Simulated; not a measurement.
**O₂ on a KBr(100) slab cut from the Fm-3m phase: a line through an energy map**

Program: an electronic-structure code. Level of theory: DFT PBE, scalar-relativistic, plane waves, PAW. These are calculated values, not measurements.

### Step 1. The system as given

It takes space group Pmm2 (No. 25, orthorhombic). Conventional cell: a = 4.737 Å, b = 4.737 Å, c = 21.341 Å, α = 90.00°, β = 90.00°, γ = 90.00°. Around K (site symmetry mm2) lie 5 Br at 3.34 to 3.35 Å. Br (site symmetry mm2) has 5 K at 3.28 to 3.35 Å as nearest neighbours. Around K (site symmetry mm2) lie 4 O at 3.04 Å and 5 Br at 3.28 to 3.35 Å. Br (site symmetry mm2) is surrounded by 2 O at 2.52 Å and 5 K at 3.34 to 3.35 Å. O (site symmetry m) has 1 O at 1.13 Å as nearest neighbours.

Structure file:

```xyz
6
Lattice="4.7373 0.0000 0.0000 0.0000 4.7373 0.0000 0.0000 0.0000 21.3414" Properties=species:S:1:pos:R:3 pbc="T T T"
K     2.3687    2.3687    4.0000
Br    0.0000    0.0000    4.0000
K     0.0000    0.0000    7.2789
Br    2.3687    2.3687    7.3414
O    -0.5650    2.3687    9.1014
O     0.5650    2.3687    9.1014
```

This is the start of the line's first point, built on a substrate relaxed beforehand with the same method.

### Step 2. What is varied

Atoms count from 1 in the order of the input.

O2 lies flat over one site of a rigid substrate while its bond length and height are varied.

The axes are (1) distance O5-O6: 8 values from 1.130 to 2.852 Å; (2) height of the O2 axis above the plane of Br4: 8 values from 0.80 to 3.60 Å.

Nothing else is relaxed. Points are written as (first, second).

### Step 3. Grid point (1.130 Å, 1.76 Å)

A dipole layer in the vacuum cancels the field that periodic copies would set up if the slab's two faces differ.

The input, input.yaml:

```yaml
crystal:
  lattice:
    - [4.7373024294, 0.0, 0.0]
    - [0.0, 4.7373024294, 0.0]
    - [0.0, 0.0, 21.3413807779]
  atoms:
    - { symbol: K, position: [0.5, 0.5, 0.1874292972] }
    - { symbol: Br, position: [0.0, 0.0, 0.1874292972] }
    - { symbol: K, position: [0.0, 0.0, 0.3410678807] }
    - { symbol: Br, position: [0.5, 0.5, 0.3439974599] }
    - { symbol: O, position: [-0.1192661875, 0.5, 0.4264663506], spin: 1.0 }
    - { symbol: O, position: [0.1192661875, 0.5, 0.4264663506], spin: 1.0 }
basis:
  ecutwfc: 420
kpoints:
  mp_grid: { grid: [6, 6, 1] }
hamiltonian:
  xc: pbe
scf:
  occupations: { method: gaussian, width: 0.05 }
output:
  forces: true
  eigenvalues: true
  populations: true
magnetization:
  spin_polarized: true
efield:
  axis: 3
  dipole_correction: true
  ramp_width: 0.04
```

Launch:

```sh
$ dft run input.yaml --threads 4 --pin off --max-ram 12288MiB --backend cpu --events-out ev --progress --plain --runs-dir out
```

**Question.** How long does this run take on 4 threads of Intel Xeon at 2.50GHz (Skylake/Cascade Lake), shared host, and how much memory does it need?

About 31 s, with a peak of 0.93 GiB.
